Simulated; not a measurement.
**Al3SiNi: from a guess to a relaxed structure**

Aim: relax a trial structure of Al3SiNi and see where it ends.

Method: DFT PBE, scalar-relativistic, plane waves, PAW.

## Step 1: Starting point

The structure is cubic, space group Pm-3m (No. 221). The conventional cell has a = 4.159 Å, b = 4.159 Å, c = 4.159 Å, α = 90.00°, β = 90.00°, γ = 90.00°. Al (site symmetry 4/mmm) is surrounded by 2 Ni at 2.08 Å and 8 Al at 2.94 Å and 4 Si at 2.94 Å. Si (site symmetry m-3m) is surrounded by 12 Al at 2.94 Å. Ni (site symmetry m-3m) is surrounded by 6 Al at 2.08 Å.

Structure file:

```xyz
5
Lattice="4.1593 0.0000 0.0000 0.0000 4.1593 0.0000 0.0000 0.0000 4.1593" Properties=species:S:1:pos:R:3 pbc="T T T"
Al    2.0797    0.0000    0.0000
Al    0.0000    2.0797    0.0000
Al    0.0000    0.0000    2.0797
Si    2.0797    2.0797    2.0797
Ni    0.0000    0.0000    0.0000
```

Recipe of the guess: random cell by space group and Wyckoff sites (Pm-3m, No. 221). Lengths come from tabulated atomic sizes and are only a guess.

## Step 2: A first look at the guess

The input, input.yaml:

```yaml
crystal:
  lattice:
    - [4.15932567, 0.0, 0.0]
    - [0.0, 4.15932567, 0.0]
    - [0.0, 0.0, 4.15932567]
  atoms:
    - { symbol: Al, position: [0.5, 0.0, 0.0] }
    - { symbol: Al, position: [0.0, 0.5, 0.0] }
    - { symbol: Al, position: [0.0, 0.0, 0.5] }
    - { symbol: Si, position: [0.5, 0.5, 0.5] }
    - { symbol: Ni, position: [0.0, 0.0, 0.0], spin: 2.0 }
basis:
  ecutwfc: 420
kpoints:
  mp_grid: { grid: [4, 4, 4] }
hamiltonian:
  xc: pbe
scf:
  occupations: { method: gaussian, width: 0.1 }
  lower_state_search: "off"
output:
  forces: true
  stress: true
  eigenvalues: true
  populations: true
magnetization:
  spin_polarized: true
```

On the command line:

```console
$ dft run input.yaml --threads 1 --pin off --max-ram 2560MiB --backend cpu --events-out ev --progress --plain --runs-dir out
```

What it wrote (excerpt; [...] marks lines left out):

```text
Warning: RAYON_NUM_THREADS=1 ignored (pool sized by the plan → 1); use --threads N
[...]
Pseudopotentials: kind: paw
Pseudopotential: Al, paw, valence charge 3, recommended cutoff 420 eV (normal), Al.paw
Pseudopotential: Si, paw, valence charge 4, recommended cutoff 420 eV (normal), Si.paw
Pseudopotential: Ni, paw, valence charge 18, recommended cutoff 420 eV (normal), Ni.paw
Functional definition: PBE
[...]
Crystal: 5 atoms, lattice volume = 71.956 Å³
Basis set: ecut = 420 eV, 1365 PW (Γ), exchange–correlation on 60×60×60 points (8 copies of the dense FFT grid, shifted against one another)
Bands: 22, of which v1, the nominal top of the filled ones, is band 16 counted from 1 (15 counted from 0)
Symmetry: 48 space group operations
Space group: Pm-3m (ITA 221), of the structure as read, at distance tolerance 4.2e-5 Å
Magnetic group: BNS 221.92 (UNI 1594), of the structure as read, at distance tolerance 4.2e-5 Å
k-points: 10 of 64
[...]
Starting moments: Σ|m| = 2 μB on 1 of 5 sites
[...]
SCF iter   1: F=—  HF=-8088.385796 eV  |F-HF|=—  |Δ(HF+E_count)|=         —  Δρ=1.51e-1 (↑4.91e-2 ↓1.51e-1)  dr2=1.49e1  dr2_m=6.16e0  M=0.317 μB ∫|m|=0.355 μB  β_m=0.30  ethr=3.10e-3  ⟨swp⟩=7.0  Hψ=2311  notcnv=0
[...]
spin=Collinear: Resta preconditioning applied to the charge; magnetization (m = ρ↑ − ρ↓) channel mixes plain (no charge-response kernel on spin).
[...]
spin=Collinear: Kerker preconditioning applied to the charge; magnetization (m = ρ↑ − ρ↓) channel mixes plain (no charge-response kernel on spin).
[...]
WARN: the starting moments were not kept: the SCF closed with an absolute magnetisation of 7.8e-6 μB, where they sum to 2 μB in size (1 site). That is at most 0.1 of that sum. Measured as dr2_m measures the in/out step, that magnetisation stands 5.8e-12 eV from none, at or under the [...]
SCF converged after 13 iterations
Magnetization: -0.0000 μB (15.5000 up, 15.5000 down)
Absolute magnetization: 0.0000 μB (∫|ρ↑−ρ↓|, with the PAW one-centre terms)
Spin contamination: 0.0000 ħ² per cell (⟨S²⟩ above its minimum at these occupations)
Per-site moments (μB) at R_I (Å): [(-2.650983992715568e-7, 0.8578609194375002), (-2.650983991705081e-7, 0.8578609194375002), (-2.65098399123965e-7, 0.8578609194375002), (-1.0476771854703623e-6, 1.2131985468983657), (-1.0518268428474912e-6, 0.8578609194375002)]
Free energy (F): -8085.997360 eV
[...]
E sigma→0 (E₀):  -8085.991106 eV
Entropy (-TS):   -0.012508 eV (-2.502 meV/atom)
Fermi energy:    10.208853 eV
[...]
--- Forces (eV/Å), atoms counted from 1 ---
  atom   1  Al    -0.00000000    -0.00000000     0.00000000
  atom   2  Al     0.00000000     0.00000000    -0.00000000
  atom   3  Al     0.00000000    -0.00000000     0.00000000
  atom   4  Si     0.00000000    -0.00000000     0.00000000
  atom   5  Ni     0.00000000    -0.00000000    -0.00000000
[...]
--- Stress (GPa, compression-positive) ---
       26.667330       0.000000       0.000000
        0.000000      26.667330       0.000000
        0.000000       0.000000      26.667330
  P = ⅓ Tr σ = 26.6673 GPa (266.673 kbar)
--- Band table (eV; the first three rows and the last of 20) ---
[... band rows left out ...]
[...]
--- Löwdin populations: 5 sites ---
  site symbol       q [e]    m [muB]
     0     Al      2.9668    -0.0000
     1     Al      2.9668    -0.0000
     2     Al      2.9668    -0.0000
     3     Si      4.0451    -0.0000
     4     Ni     17.7374    -0.0000
  spilling = 0.010226 (of n_electrons = 31.000000)
```

Wall time 2.2 s (1 thread of Intel Xeon 6975P-C (Granite Rapids), shared host); peak memory 0.36 GiB.

Site by site:

| atom | Löwdin electrons |
| --- | --- |
| Al1 | 2.97 |
| Al2 | 2.97 |
| Al3 | 2.97 |
| Si4 | 4.04 |
| Ni5 | 17.74 |

The Löwdin counts miss 0.32 of the 31 electrons, which the atomic orbitals do not span, so they are no charges.

From the probe: pressure 26.7 GPa, largest force 0.00 eV/Å, gap on this mesh none (metal). A guess like this is first relaxed loosely on the coarse mesh.

## Step 3: A loose first relaxation

input.yaml, as its differences from that of step 2:

```diff
@@ -27 +27,6 @@
   spin_polarized: true
+relax:
+  adjacent_minimum: "off"
+  f_tol: 0.04
+  max_steps: 70
+  cell: { stress_tol: 0.4 }
```

On the command line:

```console
$ dft run input.yaml --threads 1 --pin off --max-ram 2560MiB --backend cpu --events-out ev --progress --plain --runs-dir out
```

What it wrote:

```text
Warning: RAYON_NUM_THREADS=1 ignored (pool sized by the plan → 1); use --threads N
Engine: dft, x86_64-unknown-linux-gnu
[... 5 set-up lines as earlier in the session ...]
  parameter kappa = 0.804
  parameter beta = 0.06672455060314922
  exchange = pbe_x(kappa = kappa, mu = beta*pi^2/3)
  correlation = pbe_c(beta = beta)
Crystal: 5 atoms, lattice volume = 71.956 Å³
Basis set: ecut = 420 eV, 1365 PW (Γ), exchange–correlation on 60×60×60 points (8 copies of the dense FFT grid, shifted against one another)
Bands: 22, of which v1, the nominal top of the filled ones, is band 16 counted from 1 (15 counted from 0)
[... 2 set-up lines as earlier in the session ...]
Magnetic group: BNS 221.92 (UNI 1594), of the structure as read, at distance tolerance 4.2e-5 Å
k-points: 10 of 64
Non-local potential: Al, projectors of the file, l = 0: 2, l = 1: 2, l = 2: 1
Non-local potential: Si, projectors of the file, l = 0: 2, l = 1: 2, l = 2: 2
Non-local potential: Ni, projectors of the file, l = 0: 3, l = 1: 2, l = 2: 3, l = 3: 1
PAW form: soft (Blöchl's): semilocal exchange-correlation on the pseudo side does not see the compensation charge
PAW one-centre angular grid: Al, 110 points (default); XC on 64 Gauss nodes
PAW one-centre angular grid: Si, 110 points (default); XC on 64 Gauss nodes
PAW one-centre angular grid: Ni, 590 points (default); XC on 64 Gauss nodes
Initial density: superposition of atomic densities (chi_scale 0.1, normalization cell)
Starting moments: Σ|m| = 2 μB on 1 of 5 sites
Initial wavefunctions: pseudopotential atomic-orbital guess
Functional: x = pbe(κ = 0.804, μ = 0.2195149727645171), c = pbe(β = 0.06672455060314922)
SCF iter   1: F=—  HF=-8088.385796 eV  |F-HF|=—  |Δ(HF+E_count)|=         —  Δρ=1.51e-1 (↑4.91e-2 ↓1.51e-1)  dr2=1.49e1  dr2_m=6.16e0  M=0.317 μB ∫|m|=0.355 μB  β_m=0.30  ethr=3.10e-3  ⟨swp⟩=7.0  Hψ=2311  notcnv=0
preconditioner: auto → Resta (q_TF=auto, 2.371 Å⁻¹)  ε∞=6.2  [insulator: Δε(μ)=0.106 eV  Ē_g=9.193 eV  σ=0.100 eV  W_gap=0.52  n_scr=18 (ndim 8)  ℏωp=21.0 eV  f_vac=0.000  D(μ)=2.86/eV (n_scr^D=26)  ε∞_Penn≈6.2]
spin=Collinear: Resta preconditioning applied to the charge; magnetization (m = ρ↑ − ρ↓) channel mixes plain (no charge-response kernel on spin).
SCF iter   2: F=—  HF=-8086.327194 eV  |F-HF|=—  |Δ(HF+E_count)|=    2.06e0  Δρ=1.13e-1 (↑1.13e-1 ↓7.09e-2)  dr2=2.36e0  dr2_m=5.18e0  M=0.225 μB ∫|m|=0.541 μB  β_m=0.30  ethr=3.10e-3  ⟨swp⟩=3.7  Hψ=1106  notcnv=0  defer=25
Mixer restart at iter 2: flushing history
preconditioner: auto → Kerker (q_TF=auto, 2.371 Å⁻¹)  [metal: Δε(μ)=0.068 eV  Ē_g=8.163 eV  σ=0.100 eV  W_gap=0.37  n_scr=18 (ndim 8)  ℏωp=21.0 eV  f_vac=0.000  D(μ)=1.74/eV (n_scr^D=6)]
spin=Collinear: Kerker preconditioning applied to the charge; magnetization (m = ρ↑ − ρ↓) channel mixes plain (no charge-response kernel on spin).
spin-set hold released at iteration 2 (the charge has settled, or the pull on large starting moments outlasts its swing): the magnetisation degrees of freedom join the quasi-Newton model from the next iteration; the mixer history was flushed
SCF iter   3: F=—  HF=-8086.159595 eV  |F-HF|=—  |Δ(HF+E_count)|=   1.68e-1  Δρ=8.07e-2 (↑6.09e-2 ↓8.07e-2)  dr2=2.07e0  dr2_m=3.17e0  M=0.198 μB ∫|m|=0.398 μB  β_m=0.62  ethr=3.10e-3  ⟨swp⟩=2.1  Hψ=914  notcnv=0  defer=23
SCF iter   4: F=—  HF=-8086.443199 eV  |F-HF|=—  |Δ(HF+E_count)|=   2.84e-1  Δρ=7.15e-2 (↑7.15e-2 ↓1.98e-2)  dr2=2.99e0  dr2_m=5.16e-1  M=0.089 μB ∫|m|=0.268 μB  β_m=0.66  ethr=3.10e-3  ⟨swp⟩=3.5  Hψ=891  notcnv=0  defer=23
SCF iter   5: F=—  HF=-8085.998938 eV  |F-HF|=—  |Δ(HF+E_count)|=   4.44e-1  Δρ=4.48e-3 (↑4.48e-3 ↓3.85e-3)  dr2=3.07e-2  dr2_m=7.55e-4  M=0.039 μB ∫|m|=0.073 μB  β_m=0.83  ethr=3.10e-3  ⟨swp⟩=2.0  Hψ=945  notcnv=0  defer=24
SCF iter   6: F=—  HF=-8085.997792 eV  |F-HF|=—  |Δ(HF+E_count)|=   1.15e-3  Δρ=1.53e-3 (↑1.53e-3 ↓9.89e-4)  dr2=3.29e-3  dr2_m=7.29e-5  M=0.029 μB ∫|m|=0.037 μB  β_m=0.91  ethr=9.90e-5  ⟨swp⟩=1.8  Hψ=573  notcnv=0  defer=24
SCF iter   7: F=—  HF=-8085.997532 eV  |F-HF|=—  |Δ(HF+E_count)|=   2.60e-4  Δρ=1.60e-4 (↑1.45e-4 ↓1.60e-4)  dr2=2.17e-5  dr2_m=7.79e-6  M=0.017 μB ∫|m|=0.019 μB  β_m=0.96  ethr=1.06e-5  ⟨swp⟩=1.9  Hψ=531  notcnv=0  defer=24
SCF iter   8: F=—  HF=-8085.997350 eV  |F-HF|=—  |Δ(HF+E_count)|=   1.82e-4  Δρ=2.59e-4 (↑1.75e-4 ↓2.59e-4)  dr2=8.51e-5  dr2_m=3.42e-6  M=0.010 μB ∫|m|=0.011 μB  β_m=0.96  ethr=7.01e-8  ⟨swp⟩=2.0  Hψ=714  notcnv=0  defer=24
SCF iter   9: F=—  HF=-8085.997356 eV  |F-HF|=—  |Δ(HF+E_count)|=   5.73e-6  Δρ=9.78e-5 (↑9.78e-5 ↓3.28e-5)  dr2=6.48e-6  dr2_m=1.32e-6  M=0.005 μB ∫|m|=0.005 μB  β_m=0.98  ethr=7.01e-8  ⟨swp⟩=2.0  Hψ=677  notcnv=0  defer=24
SCF iter  10: F=—  HF=-8085.997359 eV  |F-HF|=—  |Δ(HF+E_count)|=   2.98e-6  Δρ=2.62e-5 (↑2.62e-5 ↓1.69e-5)  dr2=5.64e-7  dr2_m=1.45e-7  M=0.002 μB ∫|m|=0.003 μB  β_m=0.99  ethr=2.09e-8  ⟨swp⟩=2.0  Hψ=640  notcnv=0  defer=24
iter 11 did not close the SCF: its close was put off for a magnetic moment that had not settled (scf_convergence_deferred on its scf_iter line)
SCF iter  11: F=-8085.997359 eV  HF=-8085.997360 eV  |F-HF|=2.64e-8  |Δ(HF+E_count)|=   9.49e-7  Δρ=6.88e-6 (↑6.88e-6 ↓6.74e-6)  dr2=6.72e-8  dr2_m=7.30e-9  M=0.001 μB ∫|m|=0.001 μB  β_m=0.99  ethr=3.23e-10  ⟨swp⟩=10.0  Hψ=2316  notcnv=0
iter 12 did not close the SCF: its close was put off for a magnetic moment that had not settled (scf_convergence_deferred on its scf_iter line)
SCF iter  12: F=-8085.997360 eV  HF=-8085.997360 eV  |F-HF|=1.39e-9  |Δ(HF+E_count)|=   5.80e-8  Δρ=2.06e-6 (↑1.47e-6 ↓2.06e-6)  dr2=5.04e-9  dr2_m=6.07e-10  M=0.000 μB ∫|m|=0.000 μB  β_m=1.00  ethr=2.17e-10  ⟨swp⟩=2.0  Hψ=1401  notcnv=0
SCF iter  13: F=-8085.997360 eV  HF=-8085.997360 eV  |F-HF|=4.06e-10  |Δ(HF+E_count)|=   5.16e-9  Δρ=4.77e-7 (↑4.77e-7 ↓4.16e-7)  dr2=4.05e-10  dr2_m=1.72e-12  M=-0.000 μB ∫|m|=0.000 μB  ethr=1.63e-11  ⟨swp⟩=1.1  Hψ=1176  notcnv=0
WARN: the starting moments were not kept: the SCF closed with an absolute magnetisation of 7.8e-6 μB, where they sum to 2 μB in size (1 site). That is at most 0.1 of that sum. Measured as dr2_m measures the in/out step, that magnetisation stands 5.8e-12 eV from none, at or under the dr2_threshold of 1.0e-7 eV: it is no larger than a step whose dr2_m would equal this threshold. The system may hold no moment; this SCF shows only that its start led to no more than that. To try another start: raise the starting moments (crystal.atoms[].spin, magnetization.per_species, magnetization.initial_magnetization, or on a non-collinear deck that types none of these the spinor_matrix: blocks that start its atoms; where the total moment is fixed, keep their sum and leave initial_magnetization as it is; typed ones take the place of any that the run laid by itself, positive ones on a crystal's lanthanoids without a Hubbard term where scf.initial_density.shell_occupations: [] is typed) or, if the notice of its spin-set hold's release reads "site moments contracting" or "site moments show no strong build", lengthen the hold (scf.mixing.spin_hold: { on: { confirm: 4 } }). Each may lead to a state that holds a moment. A second SCF, from the converged charge density, with the starting moments and any scf.initial_density.shell_occupations laid on it anew, would have followed, and was not run: the deck does not ask for one (magnetization.retry_lost_moments is false, the default). To let it run, set magnetization.retry_lost_moments: true and run the deck again, where that key's refused combinations let it; where memory then withholds it, that run's warning says so.
SCF 1 converged in 13 iterations: F = -8085.997360 eV  dr2 = 4.05e-10
relax step   1: F+E_penalty+E_count = -8085.99735957 eV  Δ(F+E_penalty+E_count) = +0.000e0 eV  max|allowed force component| = 7.396e-31 eV/Å  Δτ_max = 0.0000 Å  P = +26.667 GPa  Ω = 71.956 Å³  (13 SCF iters, dr2 threshold 1.00e-7 eV, accepted)
[... 19 lines left out ...]
relax step   2: F+E_penalty+E_count = -8087.05930678 eV  Δ(F+E_penalty+E_count) = -1.062e0 eV  max|allowed force component| = 6.122e-32 eV/Å  Δτ_max = 0.0000 Å  P = +6.323 GPa  Ω = 83.001 Å³  energy of the carried Pulay correction = -3.858e-3 eV  (9 SCF iters, dr2 threshold 5.00e-7 eV, accepted)
[... 20 lines left out ...]
relax step   3: F+E_penalty+E_count = -8087.15524768 eV  Δ(F+E_penalty+E_count) = -9.594e-2 eV  max|allowed force component| = 1.504e-31 eV/Å  Δτ_max = 0.0000 Å  P = +1.369 GPa  Ω = 87.152 Å³  energy of the carried Pulay correction = -5.170e-3 eV  (9 SCF iters, dr2 threshold 5.00e-7 eV, accepted)
[... 14 lines left out ...]
relax step   4: F+E_penalty+E_count = -8087.16044837 eV  Δ(F+E_penalty+E_count) = -5.201e-3 eV  max|allowed force component| = 1.397e-31 eV/Å  Δτ_max = 0.0000 Å  P = +0.107 GPa  Ω = 88.373 Å³  energy of the carried Pulay correction = -5.544e-3 eV  (7 SCF iters, dr2 threshold 5.00e-7 eV, accepted)
[... 13 lines left out ...]
relax step   5: F+E_penalty+E_count = -8087.18074004 eV  Δ(F+E_penalty+E_count) = -2.029e-2 eV  max|allowed force component| = 3.028e-31 eV/Å  Δτ_max = 0.0000 Å  P = +0.507 GPa  Ω = 88.373 Å³  stress off target by 5.07e-1 GPa  SCF on the basis re-selected at this cell (its energy is not comparable with the rows above)  (7 SCF iters)
[... 15 lines left out ...]
relax step   6: F+E_penalty+E_count = -8087.18144643 eV  Δ(F+E_penalty+E_count) = -7.064e-4 eV  max|allowed force component| = 4.676e-31 eV/Å  Δτ_max = 0.0000 Å  P = +0.039 GPa  Ω = 88.872 Å³  energy of the carried Pulay correction = -1.415e-4 eV  (7 SCF iters, dr2 threshold 5.00e-7 eV, accepted)
[... 9 lines left out ...]
relax step   7: F+E_penalty+E_count = -8087.18151338 eV  Δ(F+E_penalty+E_count) = -6.696e-5 eV  max|allowed force component| = 2.048e-30 eV/Å  Δτ_max = 0.0000 Å  P = +0.038 GPa  Ω = 88.872 Å³  stress off target by 3.80e-2 GPa  SCF on the basis re-selected at this cell (its energy is not comparable with the rows above)  (4 SCF iters)
basis re-selected at this cell: Δ(F+E_penalty+E_count) = -6.696e-5 eV, ΔP = -0.001 GPa vs the last step (what re-selecting the basis moved, of the pressure what is left beyond the Pulay correction that the steps carried, after the strain that the cell walked since its last selection, with what the two solves' SCF thresholds leave and, on support functions, any second-order correction that the steps lacked; it is no measure of the basis error at this ecutwfc). This SCF's stress stands 3.80e-2 GPa from its target on what of the cell is left free (relax.cell.stress_tol is 4.00e-1 GPa) and its largest allowed force component is 2.05e-30 eV/Å (relax.f_tol is 4.00e-2 eV/Å): within both
SCF converged after 4 iterations
Magnetization: 0.0000 μB (15.5000 up, 15.5000 down)
Absolute magnetization: 0.0000 μB (∫|ρ↑−ρ↓|, with the PAW one-centre terms)
Spin contamination: 0.0000 ħ² per cell (⟨S²⟩ above its minimum at these occupations)
Per-site moments (μB) at R_I (Å): [(-1.6540019237400036e-8, 0.9204126423093788), (-1.654001945022216e-8, 0.9204126423093788), (-1.6540019311730562e-8, 0.9204126423093788), (2.7185480513244197e-7, 1.3016600417335797), (3.723104045577569e-8, 0.9204126423093788)]
Free energy (F): -8087.181513 eV
Harris-Foulkes:  -8087.181513 eV  (|F-HF|=6.73e-10)
Internal energy: -8087.174947 eV  (E = F + TS)
E sigma→0 (E₀):  -8087.178230 eV
Entropy (-TS):   -0.006566 eV (-1.313 meV/atom)
Fermi energy:    7.628771 eV
--- Per-component energies (eV) ---
  E_band       = -439.110688
  E_kinetic    = 389.997497
  E_local      = -5922.417518  (includes V_loc(G=0)·N_el)
  E_nonlocal   = 690.554877
  E_hartree    = 2591.326718
  E_xc         = -258.164623
  E_vxc        = -241.489229  (∫ρ·V_xc dr)
  E_paw        = -3543.618455  (= ΣΔE_a)
  E_vpaw       = -538.412748  (= ΣTr[D̂ρ^β])
  E_aug_tail   = 0.000495  (compensation charges beyond the density's cutoff)
  E_ewald      = -2034.853938
  E_smearing   = -0.006566  (= −TS)
  E_closure    = 0.000000  (closes the sum)
  Σ components = -8087.181513   (vs F -8087.181513, Δ=0.00e0)
--- Forces (eV/Å), atoms counted from 1 ---
  atom   1  Al    -0.00000000    -0.00000000    -0.00000000
  atom   2  Al    -0.00000000    -0.00000000     0.00000000
  atom   3  Al     0.00000000     0.00000000     0.00000000
  atom   4  Si    -0.00000000     0.00000000     0.00000000
  atom   5  Ni    -0.00000000    -0.00000000     0.00000000
  max |Σ_I F_I| component: 2.91e-30 eV/Å
--- Stress (GPa, compression-positive) ---
        0.037991       0.000000      -0.000000
        0.000000       0.037991       0.000000
       -0.000000       0.000000       0.037991
  P = ⅓ Tr σ = 0.0380 GPa (0.380 kbar)
--- Band table (eV; the first three rows and the last of 20) ---
  k-point 0 ↑: bands = ["-96.0397", "-56.4563", "-56.4563", "-56.4563", "-2.5299", "3.0903", "3.5039", "3.5039", "4.6799", "4.6799", "4.6799", "4.9697", "4.9697", "4.9697", "7.6841", "7.6841", "10.0070", "10.0070", "10.0070", "12.1514", "12.1514", "12.1514"]
  k-point 1 ↑: bands = ["-96.0397", "-56.4567", "-56.4563", "-56.4563", "-2.0782", "1.3568", "3.6084", "3.7532", "4.5577", "4.5577", "4.9831", "5.1646", "5.4703", "5.4703", "7.8848", "8.3799", "8.7405", "8.7405", "9.7948", "10.4781", "11.8898", "11.8898"]
  k-point 2 ↑: bands = ["-96.0397", "-56.4571", "-56.4563", "-56.4563", "-0.8931", "-0.5796", "3.7198", "4.4600", "4.5038", "4.5038", "4.9918", "4.9966", "6.3588", "6.3588", "7.2210", "7.2334", "7.2334", "8.4053", "9.1065", "13.0182", "13.0182", "13.1464"]
  k-point 9 ↓: bands = ["-96.0396", "-56.4571", "-56.4571", "-56.4571", "1.0058", "2.5734", "3.1274", "3.1274", "3.1274", "3.1616", "3.1616", "3.1616", "4.5933", "4.5933", "6.0975", "6.0975", "6.0975", "14.4482", "14.4482", "14.4482", "16.4346", "16.4346"]
--- Relaxed structure (5 steps of the walk, 5 accepted, 2 SCFs on fresh bases) ---
  F+E_penalty+E_count = -8087.18151338 eV   max|allowed force component| = 2.048e-30 eV/Å   (the final SCF, on the basis selected at the relaxed cell)
  cell:  # Å, volume = 88.8722 Å³
    - [4.462606750590927, 1.7092628256436715e-33, 2.246918268451775e-34]
    - [2.7364254626501974e-33, 4.462606750590927, -2.5679065925163143e-34]
    - [-3.2098832406453924e-35, -2.5679065925163143e-34, 4.462606750590927]
  atoms:
    - { symbol: Al, position: [0.5, 1.090070948306297e-35, 2.797527212467532e-36] }
    - { symbol: Al, position: [-1.4421735112547675e-35, 0.5, -2.9904601236721363e-36] }
    - { symbol: Al, position: [-1.1527741444477873e-35, -3.56925885728612e-36, 0.5] }
    - { symbol: Si, position: [0.5, 0.5, 0.5] }
    - { symbol: Ni, position: [2.942226895871498e-36, -2.6045943012628562e-36, 3.858658224092834e-37] }
--- Löwdin populations: 5 sites ---
  site symbol       q [e]    m [muB]
     0     Al      3.0017    -0.0000
     1     Al      3.0017    -0.0000
     2     Al      3.0017    -0.0000
     3     Si      4.0588     0.0000
     4     Ni     17.6558     0.0000
  spilling = 0.009044 (of n_electrons = 31.000000)
```

It took 12 s on 1 thread of Intel Xeon 6975P-C (Granite Rapids), shared host; peak memory 0.39 GiB.

Step by step:

```csv
step,energy from step 1 (eV/cell),largest force component (eV/Å),pressure (GPa),volume (Å³)
1,0.0000,0.0000,26.67,71.96
2,-1.0619,0.0000,6.32,83.00
3,-1.1579,0.0000,1.37,87.15
4,-1.1631,0.0000,0.11,88.37
5,-1.1834,0.0000,0.51,88.37
6,-1.1841,0.0000,0.04,88.87
7,-1.1842,0.0000,0.04,88.87
```

Step 1 is the start. Steps 5, 7 each repeat the geometry before them on a plane-wave basis chosen anew, so the energy can jump there without any move.

|  | before | after | change |
| --- | --- | --- | --- |
| a (Å) | 4.159 | 4.463 | +7.3 % |
| b (Å) | 4.159 | 4.463 | +7.3 % |
| c (Å) | 4.159 | 4.463 | +7.3 % |
| volume (Å³/atom) | 14.39 | 17.77 | +23.5 % |
| shortest distance (Å) | 2.080 | 2.231 | +7.3 % |
| space group (0.01 Å) | Pm-3m | Pm-3m | same |

The run keeps the 48 symmetry operations of the start, so it could not have lowered the symmetry.

By site:

| atom | Löwdin electrons |
| --- | --- |
| Al1 | 3.00 |
| Al2 | 3.00 |
| Al3 | 3.00 |
| Si4 | 4.06 |
| Ni5 | 17.66 |

The Löwdin counts miss 0.28 of the 31 electrons, which the atomic orbitals do not span, so they are no charges.

(Part 1 of 2 ends here.)
